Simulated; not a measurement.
# Zn2As3: a trial structure relaxed, part 2 of 3

Where does Zn2As3 go from the start given, tetradymite type (R-3m, No. 166)?

DFT PBE, scalar-relativistic, plane waves, PAW.

## Step 3: Coarse relaxation

The input, input.yaml:

```yaml
crystal:
  lattice:
    - [1.788293071, 1.0324714859, 8.2896455057]
    - [-1.788293071, 1.0324714859, 8.2896455057]
    - [0.0, -2.0649429718, 8.2896455057]
  atoms:
    - { symbol: Zn, position: [0.4, 0.4, 0.4] }
    - { symbol: Zn, position: [0.6, 0.6, 0.6] }
    - { symbol: As, position: [0.0, 0.0, 0.0] }
    - { symbol: As, position: [0.2095, 0.2095, 0.2095] }
    - { symbol: As, position: [0.7905, 0.7905, 0.7905] }
basis:
  ecutwfc: 420
kpoints:
  mp_grid: { grid: [6, 6, 6] }
hamiltonian:
  xc: pbe
scf:
  occupations: { method: gaussian, width: 0.1 }
  lower_state_search: "off"
output:
  forces: true
  stress: true
  eigenvalues: true
relax:
  adjacent_minimum: "off"
  f_tol: 0.04
  max_steps: 70
  cell: { stress_tol: 0.4 }
```

Command:

```console
$ dft run input.yaml --threads 1 --pin off --max-ram 2560MiB --backend cpu --events-out ev --progress --plain --runs-dir out
```

The program printed:

```text
Warning: RAYON_NUM_THREADS=1 ignored (pool sized by the plan → 1); use --threads N
basis.fft_grid_basis auto: the FFT boxes are laid along the combinations [[1, 0, -1], [0, 1, -1], [0, 0, 1]] of the cell's own vectors, 3.577, 3.577 and 8.543 Å long. The dense box has 24×24×60 points. Along the cell's own vectors, as sized, it would have 60×60×60, 6.25 times as many. Of the 12 symmetry operations that the crystal satisfies within crystal.symmetry.tolerance (time reversal apart; of a slab, those that keep its plane) the dense box along the cell's own vectors carries 12, and the one as laid loses 8 of those. basis.fft_grid_basis: typed keeps the cell's own vectors: state it where this run's energies or levels are differenced outside the engine with another run's, or held beside a run that keeps those vectors.
Engine: dft, x86_64-unknown-linux-gnu
Pseudopotentials: kind: paw
Pseudopotential: Zn, paw, valence charge 12, recommended cutoff 420 eV (normal), Zn.paw
Pseudopotential: As, paw, valence charge 15, recommended cutoff 420 eV (normal), As.paw
Functional definition: PBE
  parameter kappa = 0.804
  parameter beta = 0.06672455060314922
  exchange = pbe_x(kappa = kappa, mu = beta*pi^2/3)
  correlation = pbe_c(beta = beta)
Crystal: 5 atoms, lattice volume = 91.834 Å³
Basis set: ecut = 420 eV, 1785 PW (Γ), FFT grids on a1−a3, a2−a3, a3, exchange–correlation on 48×48×120 points (8 copies of the dense FFT grid, shifted against one another)
Bands: 42, of which v1, the nominal top of the filled ones, is band 35 counted from 1 (34 counted from 0)
Symmetry: 12 space group operations
Space group: R-3m (ITA 166), of the structure as read, at distance tolerance 4.5e-5 Å
k-points: 32 of 216
Non-local potential: Zn, projectors of the file, l = 0: 2, l = 1: 2, l = 2: 3, l = 3: 1
Non-local potential: As, projectors of the file, l = 0: 2, l = 1: 2, l = 2: 3, l = 3: 1
PAW form: soft (Blöchl's): semilocal exchange-correlation on the pseudo side does not see the compensation charge
PAW one-centre angular grid: Zn, 590 points (default); XC on 64 Gauss nodes
PAW one-centre angular grid: As, 590 points (default); XC on 64 Gauss nodes
Initial density: superposition of atomic densities (neutral atoms: chi_scale 0, normalization atom), corrected by the library's trained network
Initial wavefunctions: pseudopotential atomic-orbital guess
Functional: x = pbe(κ = 0.804, μ = 0.2195149727645171), c = pbe(β = 0.06672455060314922)
SCF iter   1: F=—  HF=-21205.311829 eV  |F-HF|=—  |Δ(HF+E_count)|=         —  Δρ=2.54e-3  dr2=5.73e-2  ethr=1.77e-3  ⟨swp⟩=5.9  Hψ=5300  notcnv=0  defer=2
preconditioner: auto → Kerker (q_TF=auto, 2.601 Å⁻¹)  [metal: Δε(μ)=0.033 eV  Ē_g=10.415 eV  σ=0.100 eV  W_gap=0.18  n_scr=30 (ndim 8)  ℏωp=24.2 eV  f_vac=0.001  D(μ)=4.65/eV (n_scr^D=42)]
SCF iter   2: F=—  HF=-21205.307774 eV  |F-HF|=—  |Δ(HF+E_count)|=   4.06e-3  Δρ=1.45e-3  dr2=1.91e-2  ethr=8.31e-5  ⟨swp⟩=1.0  Hψ=1600  notcnv=0  defer=2
SCF iter   3: F=—  HF=-21205.306074 eV  |F-HF|=—  |Δ(HF+E_count)|=   1.70e-3  Δρ=5.03e-4  dr2=1.62e-3  ethr=2.77e-5  ⟨swp⟩=1.5  Hψ=1345  notcnv=0  defer=2
SCF iter   4: F=—  HF=-21205.305777 eV  |F-HF|=—  |Δ(HF+E_count)|=   2.98e-4  Δρ=3.40e-4  dr2=1.85e-4  ethr=2.34e-6  ⟨swp⟩=2.0  Hψ=1969  notcnv=0  defer=2
SCF iter   5: F=—  HF=-21205.305755 eV  |F-HF|=—  |Δ(HF+E_count)|=   2.16e-5  Δρ=1.56e-4  dr2=3.20e-5  ethr=2.68e-7  ⟨swp⟩=2.0  Hψ=1834  notcnv=0  defer=2
SCF iter   6: F=—  HF=-21205.305735 eV  |F-HF|=—  |Δ(HF+E_count)|=   2.01e-5  Δρ=1.59e-4  dr2=1.81e-5  ethr=4.64e-8  ⟨swp⟩=2.0  Hψ=1834  notcnv=0  defer=3
SCF iter   7: F=—  HF=-21205.305730 eV  |F-HF|=—  |Δ(HF+E_count)|=   5.14e-6  Δρ=3.25e-5  dr2=8.69e-7  ethr=2.62e-8  ⟨swp⟩=2.0  Hψ=1769  notcnv=0  defer=3
SCF iter   8: F=—  HF=-21205.305730 eV  |F-HF|=—  |Δ(HF+E_count)|=   8.06e-7  Δρ=1.04e-5  dr2=3.11e-7  ethr=1.26e-9  ⟨swp⟩=2.0  Hψ=2355  notcnv=0  defer=3
SCF iter   9: F=-21205.305730 eV  HF=-21205.305730 eV  |F-HF|=1.87e-8  |Δ(HF+E_count)|=   2.15e-7  Δρ=7.01e-6  dr2=4.52e-8  ethr=1.45e-10  ⟨swp⟩=7.3  Hψ=6515  notcnv=0
SCF 1 converged in 9 iterations: F = -21205.305730 eV  dr2 = 4.52e-8
relax step   1: F+E_penalty+E_count = -21205.30573019 eV  Δ(F+E_penalty+E_count) = +0.000e0 eV  max|allowed force component| = 1.245e0 eV/Å  Δτ_max = 0.0000 Å  P = +3.113 GPa  Ω = 91.834 Å³  (9 SCF iters, dr2 threshold 1.00e-7 eV, accepted)
Crystal: 5 atoms, lattice volume = 91.198 Å³
Basis set: ecut = 420 eV, 1737 PW (Γ), FFT grids on a1−a3, a2−a3, a3, exchange–correlation on 48×48×120 points (8 copies of the dense FFT grid, shifted against one another)
Initial density: handed on by an earlier stage of this run
Initial wavefunctions: those handed on with the density
iter 1 solved again at ethr=1.32e-4 eV; its pass at ethr=3.10e-3 eV (dr2=9.12e-2 eV) is discarded
SCF iter   1: F=—  HF=-21205.845454 eV  |F-HF|=—  |Δ(HF+E_count)|=         —  Δρ=1.09e-2  dr2=8.95e-2  ethr=1.32e-4  ⟨swp⟩=1.5  Hψ=7554  notcnv=0
preconditioner: auto → Kerker (q_TF=auto, 2.604 Å⁻¹)  [metal: Δε(μ)=0.021 eV  Ē_g=10.439 eV  σ=0.100 eV  W_gap=0.12  n_scr=30 (ndim 8)  ℏωp=24.3 eV  f_vac=0.000  D(μ)=1.77/eV (n_scr^D=4)]
SCF iter   2: F=—  HF=-21205.836949 eV  |F-HF|=—  |Δ(HF+E_count)|=   8.51e-3  Δρ=5.94e-3  dr2=3.04e-2  ethr=1.30e-4  ⟨swp⟩=2.4  Hψ=1737  notcnv=0
SCF iter   3: F=—  HF=-21205.837808 eV  |F-HF|=—  |Δ(HF+E_count)|=   8.59e-4  Δρ=3.48e-3  dr2=6.71e-3  ethr=4.40e-5  ⟨swp⟩=2.8  Hψ=2613  notcnv=0
SCF iter   4: F=—  HF=-21205.833916 eV  |F-HF|=—  |Δ(HF+E_count)|=   3.89e-3  Δρ=8.70e-4  dr2=7.02e-4  ethr=9.73e-6  ⟨swp⟩=3.0  Hψ=2455  notcnv=0
SCF iter   5: F=—  HF=-21205.833939 eV  |F-HF|=—  |Δ(HF+E_count)|=   2.34e-5  Δρ=1.96e-4  dr2=5.89e-5  ethr=1.02e-6  ⟨swp⟩=2.0  Hψ=2099  notcnv=0  defer=1
SCF iter   6: F=—  HF=-21205.833897 eV  |F-HF|=—  |Δ(HF+E_count)|=   4.15e-5  Δρ=1.12e-4  dr2=2.51e-5  ethr=8.53e-8  ⟨swp⟩=2.0  Hψ=2357  notcnv=0  defer=1
SCF iter   7: F=—  HF=-21205.833903 eV  |F-HF|=—  |Δ(HF+E_count)|=   5.14e-6  Δρ=5.79e-5  dr2=6.41e-6  ethr=3.63e-8  ⟨swp⟩=2.0  Hψ=2019  notcnv=0  defer=1
SCF iter   8: F=—  HF=-21205.833903 eV  |F-HF|=—  |Δ(HF+E_count)|=   8.36e-8  Δρ=1.60e-5  dr2=1.23e-6  ethr=9.29e-9  ⟨swp⟩=2.0  Hψ=2036  notcnv=0  defer=1
SCF iter   9: F=-21205.833902 eV  HF=-21205.833903 eV  |F-HF|=2.30e-7  |Δ(HF+E_count)|=   3.05e-8  Δρ=1.01e-5  dr2=1.14e-7  ethr=7.25e-10  ⟨swp⟩=9.4  Hψ=7330  notcnv=0
SCF 2 converged in 9 iterations: F = -21205.833902 eV  dr2 = 1.14e-7
relax step   2: F+E_penalty+E_count = -21205.83390236 eV  Δ(F+E_penalty+E_count) = -5.282e-1 eV  max|allowed force component| = 8.730e-1 eV/Å  Δτ_max = 0.1866 Å  P = +3.044 GPa  Ω = 91.198 Å³  energy of the carried Pulay correction = +2.361e-4 eV  (9 SCF iters, dr2 threshold 5.00e-7 eV, accepted)
Crystal: 5 atoms, lattice volume = 94.690 Å³
Basis set: ecut = 420 eV, 1843 PW (Γ), FFT grids on a1−a3, a2−a3, a3, exchange–correlation on 48×48×120 points (8 copies of the dense FFT grid, shifted against one another)
iter 1 solved again at ethr=1.99e-3 eV; its pass at ethr=3.10e-3 eV (dr2=1.37e0 eV) is discarded
SCF iter   1: F=—  HF=-21206.125529 eV  |F-HF|=—  |Δ(HF+E_count)|=         —  Δρ=1.87e-2  dr2=1.37e0  ethr=1.99e-3  ⟨swp⟩=1.0  Hψ=7918  notcnv=0
preconditioner: auto → Kerker (q_TF=auto, 2.588 Å⁻¹)  [metal: Δε(μ)=0.080 eV  Ē_g=10.319 eV  σ=0.100 eV  W_gap=0.42  n_scr=30 (ndim 8)  ℏωp=23.8 eV  f_vac=0.000  D(μ)=1.70/eV (n_scr^D=4)]
SCF iter   2: F=—  HF=-21206.008701 eV  |F-HF|=—  |Δ(HF+E_count)|=   1.17e-1  Δρ=8.72e-3  dr2=3.58e-1  ethr=1.98e-3  ⟨swp⟩=2.8  Hψ=1688  notcnv=0
SCF iter   3: F=—  HF=-21205.970023 eV  |F-HF|=—  |Δ(HF+E_count)|=   3.87e-2  Δρ=3.40e-3  dr2=4.38e-2  ethr=5.19e-4  ⟨swp⟩=2.9  Hψ=2938  notcnv=0  defer=67
SCF iter   4: F=—  HF=-21205.961064 eV  |F-HF|=—  |Δ(HF+E_count)|=   8.96e-3  Δρ=2.06e-3  dr2=7.61e-3  ethr=6.35e-5  ⟨swp⟩=2.0  Hψ=2417  notcnv=0  defer=67
SCF iter   5: F=—  HF=-21205.961721 eV  |F-HF|=—  |Δ(HF+E_count)|=   6.57e-4  Δρ=1.57e-3  dr2=1.91e-3  ethr=1.10e-5  ⟨swp⟩=2.0  Hψ=2399  notcnv=0  defer=67
SCF iter   6: F=—  HF=-21205.959927 eV  |F-HF|=—  |Δ(HF+E_count)|=   1.79e-3  Δρ=5.00e-4  dr2=3.11e-4  ethr=2.77e-6  ⟨swp⟩=3.0  Hψ=2775  notcnv=0  defer=67
SCF iter   7: F=—  HF=-21205.959897 eV  |F-HF|=—  |Δ(HF+E_count)|=   2.97e-5  Δρ=1.71e-4  dr2=5.82e-5  ethr=4.51e-7  ⟨swp⟩=2.0  Hψ=2489  notcnv=0  defer=65
SCF iter   8: F=—  HF=-21205.959905 eV  |F-HF|=—  |Δ(HF+E_count)|=   7.56e-6  Δρ=9.07e-5  dr2=8.56e-6  ethr=8.44e-8  ⟨swp⟩=2.0  Hψ=2366  notcnv=0  defer=65
SCF iter   9: F=—  HF=-21205.959905 eV  |F-HF|=—  |Δ(HF+E_count)|=   7.22e-7  Δρ=3.90e-5  dr2=1.74e-6  ethr=1.24e-8  ⟨swp⟩=2.0  Hψ=2369  notcnv=0  defer=65
SCF iter  10: F=-21205.959905 eV  HF=-21205.959905 eV  |F-HF|=6.93e-8  |Δ(HF+E_count)|=   4.15e-7  Δρ=1.10e-5  dr2=9.69e-8  ethr=7.25e-10  ⟨swp⟩=12.1  Hψ=7921  notcnv=0
SCF 3 converged in 10 iterations: F = -21205.959905 eV  dr2 = 9.69e-8
relax step   3: F+E_penalty+E_count = -21205.95990507 eV  Δ(F+E_penalty+E_count) = -1.260e-1 eV  max|allowed force component| = 1.304e0 eV/Å  Δτ_max = 0.1948 Å  P = +2.270 GPa  Ω = 94.690 Å³  energy of the carried Pulay correction = -1.039e-3 eV  (10 SCF iters, dr2 threshold 5.00e-7 eV, accepted)
[... 14 lines left out ...]
relax step   4: F+E_penalty+E_count = -21206.01745746 eV  Δ(F+E_penalty+E_count) = -5.755e-2 eV  max|allowed force component| = 6.840e-1 eV/Å  Δτ_max = 0.1950 Å  P = -3.805 GPa  Ω = 102.820 Å³  energy of the carried Pulay correction = -3.831e-3 eV  (9 SCF iters, dr2 threshold 5.00e-7 eV, accepted)
[... 13 lines left out ...]
relax step   5: F+E_penalty+E_count = -21206.13361373 eV  Δ(F+E_penalty+E_count) = -1.162e-1 eV  max|allowed force component| = 7.784e-2 eV/Å  Δτ_max = 0.0736 Å  P = -0.729 GPa  Ω = 97.569 Å³  energy of the carried Pulay correction = -2.055e-3 eV  (8 SCF iters, dr2 threshold 5.00e-7 eV, accepted)
[... 12 lines left out ...]
relax step   6: F+E_penalty+E_count = -21206.14124948 eV  Δ(F+E_penalty+E_count) = -7.636e-3 eV  max|allowed force component| = 5.493e-2 eV/Å  Δτ_max = 0.0075 Å  P = +0.053 GPa  Ω = 96.688 Å³  energy of the carried Pulay correction = -1.748e-3 eV  (7 SCF iters, dr2 threshold 5.00e-7 eV, accepted)
[... 13 lines left out ...]
relax step   7: F+E_penalty+E_count = -21206.14466035 eV  Δ(F+E_penalty+E_count) = -3.411e-3 eV  max|allowed force component| = 3.853e-2 eV/Å  Δτ_max = 0.0209 Å  P = +0.209 GPa  Ω = 96.476 Å³  energy of the carried Pulay correction = -1.673e-3 eV  (8 SCF iters, dr2 threshold 1.89e-7 eV, accepted)
Basis set: ecut = 420 eV, 1899 PW (Γ), FFT grids on a1−a3, a2−a3, a3, exchange–correlation on 54×54×120 points (8 copies of the dense FFT grid, shifted against one another)
Initial wavefunctions: pseudopotential atomic-orbital guess (no wavefunctions were taken with the density)
iter 1 solved again at ethr=5.70e-8 eV; its pass at ethr=3.10e-3 eV (dr2=3.94e-5 eV) is discarded
SCF iter   1: F=—  HF=-21206.144071 eV  |F-HF|=—  |Δ(HF+E_count)|=         —  Δρ=6.59e-4  dr2=1.09e-5  ethr=5.70e-8  ⟨swp⟩=2.4  Hψ=8109  notcnv=0
preconditioner: auto → Kerker (q_TF=auto, 2.580 Å⁻¹)  [metal: Δε(μ)=0.051 eV  Ē_g=10.110 eV  σ=0.100 eV  W_gap=0.27  n_scr=30 (ndim 8)  ℏωp=23.6 eV  f_vac=0.000  D(μ)=2.18/eV (n_scr^D=16)]
SCF iter   2: F=—  HF=-21206.146234 eV  |F-HF|=—  |Δ(HF+E_count)|=   2.16e-3  Δρ=3.38e-4  dr2=3.93e-6  ethr=1.59e-8  ⟨swp⟩=2.0  Hψ=1882  notcnv=0
SCF iter   3: F=—  HF=-21206.146968 eV  |F-HF|=—  |Δ(HF+E_count)|=   7.34e-4  Δρ=5.03e-5  dr2=4.31e-7  ethr=5.70e-9  ⟨swp⟩=2.0  Hψ=1881  notcnv=0
SCF iter   4: F=—  HF=-21206.146978 eV  |F-HF|=—  |Δ(HF+E_count)|=   9.66e-6  Δρ=5.26e-6  dr2=2.51e-8  ethr=6.24e-10  ⟨swp⟩=2.0  Hψ=1902  notcnv=0
SCF iter   5: F=—  HF=-21206.146978 eV  |F-HF|=—  |Δ(HF+E_count)|=   5.87e-9  Δρ=2.39e-6  dr2=2.55e-9  ethr=4.64e-12  ⟨swp⟩=3.1  Hψ=5406  notcnv=0
SCF iter   6: F=-21206.146978 eV  HF=-21206.146978 eV  |F-HF|=7.79e-9  |Δ(HF+E_count)|=   3.17e-9  Δρ=1.55e-6  dr2=6.38e-10  ethr=3.69e-12  ⟨swp⟩=4.0  Hψ=4731  notcnv=0
SCF 8 converged in 6 iterations: F = -21206.146978 eV  dr2 = 6.38e-10
relax step   8: F+E_penalty+E_count = -21206.14697812 eV  Δ(F+E_penalty+E_count) = -2.318e-3 eV  max|allowed force component| = 3.866e-2 eV/Å  Δτ_max = 0.0000 Å  P = +0.222 GPa  Ω = 96.476 Å³  stress off target by 3.00e-1 GPa  SCF on the basis re-selected at this cell (its energy is not comparable with the rows above)  (6 SCF iters)
basis re-selected at this cell: Δ(F+E_penalty+E_count) = -2.318e-3 eV, ΔP = +0.013 GPa vs the last step (what re-selecting the basis moved, of the pressure what is left beyond the Pulay correction that the steps carried, after the strain that the cell walked since its last selection, with what the two solves' SCF thresholds leave and, on support functions, any second-order correction that the steps lacked; it is no measure of the basis error at this ecutwfc). The dense FFT grid was sized anew with the basis: this SCF ran on 27×27×60 points, the steps before it on 24×24×60, so part of this shift can come from that change (see relax.cell in the input reference). This SCF's stress stands 3.00e-1 GPa from its target on what of the cell is left free (relax.cell.stress_tol is 4.00e-1 GPa) and its largest allowed force component is 3.87e-2 eV/Å (relax.f_tol is 4.00e-2 eV/Å): within both
SCF converged after 6 iterations
Free energy (F): -21206.146978 eV
Harris-Foulkes:  -21206.146978 eV  (|F-HF|=7.79e-9)
Internal energy: -21206.136071 eV  (E = F + TS)
E sigma→0 (E₀):  -21206.141525 eV
Entropy (-TS):   -0.010907 eV (-2.181 meV/atom)
Fermi energy:    10.189273 eV
--- Per-component energies (eV) ---
  E_band       = -614.668579
  E_kinetic    = 568.745401
  E_local      = -8125.941485  (includes V_loc(G=0)·N_el)
  E_nonlocal   = -786.746001
  E_hartree    = 4081.128701
  E_xc         = -511.516601
  E_vxc        = -340.894079  (∫ρ·V_xc dr)
  E_paw        = -9157.823878  (= ΣΔE_a)
  E_vpaw       = -92.090708  (= ΣTr[D̂ρ^β])
  E_aug_tail   = -0.000700  (compensation charges beyond the density's cutoff)
  E_ewald      = -7273.981509
  E_smearing   = -0.010907  (= −TS)
  E_closure    = -0.000000  (closes the sum)
  Σ components = -21206.146978   (vs F -21206.146978, Δ=0.00e0)
--- Forces (eV/Å), atoms counted from 1 ---
  atom   1  Zn    -0.00000000     0.00000000     0.02849894
  atom   2  Zn     0.00000000    -0.00000000    -0.02849894
  atom   3  As     0.00000000     0.00000000    -0.00000000
  atom   4  As    -0.00000000    -0.00000000     0.03866196
  atom   5  As     0.00000000     0.00000000    -0.03866196
  max |Σ_I F_I| component: 1.39e-17 eV/Å
--- Stress (GPa, compression-positive) ---
        0.183103      -0.000000       0.000000
       -0.000000       0.183103      -0.000000
        0.000000       0.000000       0.299666
  P = ⅓ Tr σ = 0.2220 GPa (2.220 kbar)
--- Band table (eV; the first three rows and the last of 32) ---
  k-point 0: bands = ["-25.8125", "-25.8125", "-25.7830", "-25.7830", "-25.7638", "-25.7404", "-25.7404", "-25.7260", "-25.7095", "-25.7095", "-25.1549", "-25.1549", "-25.1373", "-25.1373", "-25.1291", "-3.7137", "-1.7766", "0.6380", "2.9522", "2.9522", "3.0218", "3.1068", "3.1068", "3.1416", "3.1478", "3.1478", "3.2440", "3.2440", "6.3758", "7.1020", "9.1112", "9.1112", "10.8262", "10.8262", "11.1806", "11.9399", "11.9399", "13.5577", "14.4936", "15.1917", "15.1917", "16.4724"]
  k-point 1: bands = ["-25.8119", "-25.8070", "-25.7821", "-25.7796", "-25.7625", "-25.7428", "-25.7405", "-25.7277", "-25.7154", "-25.7099", "-25.1549", "-25.1542", "-25.1376", "-25.1373", "-25.1287", "-3.3837", "-1.5362", "0.7974", "2.9368", "2.9637", "2.9789", "3.1162", "3.1171", "3.1352", "3.1686", "3.1752", "3.2484", "3.2605", "5.6993", "7.2685", "8.1121", "8.4733", "9.0449", "10.1429", "10.3279", "12.2272", "12.4868", "13.5216", "15.2083", "15.7756", "16.3110", "16.4560"]
  k-point 2: bands = ["-25.8106", "-25.7937", "-25.7792", "-25.7707", "-25.7584", "-25.7497", "-25.7421", "-25.7361", "-25.7259", "-25.7106", "-25.1550", "-25.1529", "-25.1381", "-25.1372", "-25.1278", "-2.4559", "-0.9583", "0.7211", "2.9105", "2.9637", "3.0029", "3.0807", "3.1337", "3.1772", "3.2303", "3.2355", "3.2670", "3.2921", "4.5485", "5.9231", "7.4679", "7.6983", "8.5100", "8.9006", "9.3572", "11.1336", "12.6484", "12.6898", "14.7537", "15.0935", "16.0304", "16.2219"]
  k-point 31: bands = ["-25.8125", "-25.8125", "-25.7830", "-25.7830", "-25.7638", "-25.7404", "-25.7404", "-25.7260", "-25.7095", "-25.7095", "-25.1549", "-25.1549", "-25.1373", "-25.1373", "-25.1291", "-3.6442", "-2.0588", "1.3117", "2.8527", "2.9488", "2.9488", "3.1083", "3.1083", "3.1479", "3.1479", "3.1488", "3.2461", "3.2461", "4.7666", "9.1160", "9.1160", "9.7070", "9.9796", "10.8696", "10.8696", "11.7954", "11.7954", "13.1216", "15.1250", "15.9250", "15.9250", "16.0442"]
--- Relaxed structure (7 steps of the walk, 7 accepted, 1 SCFs on fresh bases) ---
  F+E_penalty+E_count = -21206.14697812 eV   max|allowed force component| = 3.866e-2 eV/Å   (the final SCF, on the basis selected at the relaxed cell)
  cell:  # Å, volume = 96.4762 Å³
    - [1.8802287717642387, 1.0855505875161624, 7.877856917023566]
    - [-1.8802287717642387, 1.0855505875161624, 7.877856917023566]
    - [1.0643352418654824e-18, -2.171101175032325, 7.877856917023566]
  atoms:
    - { symbol: Zn, position: [0.39283412742625495, 0.39283412742625495, 0.39283412742625495] }
    - { symbol: Zn, position: [0.6071658725737448, 0.6071658725737448, 0.6071658725737448] }
    - { symbol: As, position: [1.1160740869053273e-18, 1.1160740869053263e-18, 1.1160740869053267e-18] }
    - { symbol: As, position: [0.197493249144366, 0.197493249144366, 0.197493249144366] }
    - { symbol: As, position: [0.8025067508556338, 0.8025067508556338, 0.8025067508556338] }
```

Wall time 36 s (1 thread of Intel Xeon 6975P-C (Granite Rapids), shared host); peak memory 0.47 GiB.

Relaxation path:

| step | E - E(step 1) (eV/cell) | largest force component (eV/Å) | pressure (GPa) | volume (Å³) |
| --- | --- | --- | --- | --- |
| 1 | 0.0000 | 1.2449 | 3.11 | 91.83 |
| 2 | -0.5282 | 0.8730 | 3.04 | 91.20 |
| 3 | -0.6542 | 1.3036 | 2.27 | 94.69 |
| 4 | -0.7117 | 0.6840 | -3.81 | 102.82 |
| 5 | -0.8279 | 0.0778 | -0.73 | 97.57 |
| 6 | -0.8355 | 0.0549 | 0.05 | 96.69 |
| 7 | -0.8389 | 0.0385 | 0.21 | 96.48 |
| 8 | -0.8412 | 0.0387 | 0.22 | 96.48 |

Step 1 is the start. Step 8 repeats the geometry before it on a plane-wave basis chosen anew for that cell, so its energy need not be comparable with the rows above.

Lengths and angles in the start's conventional setting:

|  | before | after | change |
| --- | --- | --- | --- |
| a (Å) | 3.577 | 3.760 | +5.1 % |
| b (Å) | 3.577 | 3.760 | +5.1 % |
| c (Å) | 24.869 | 23.634 | -5.0 % |
| volume (Å³/atom) | 18.37 | 19.30 | +5.1 % |
| shortest distance (Å) | 2.507 | 2.587 | +3.2 % |
| space group (0.01 Å) | R-3m | R-3m | same |

Forces and stress were held to the start's 12 operations: a distortion of lower symmetry was not tested.

[end of part 2 of 3]
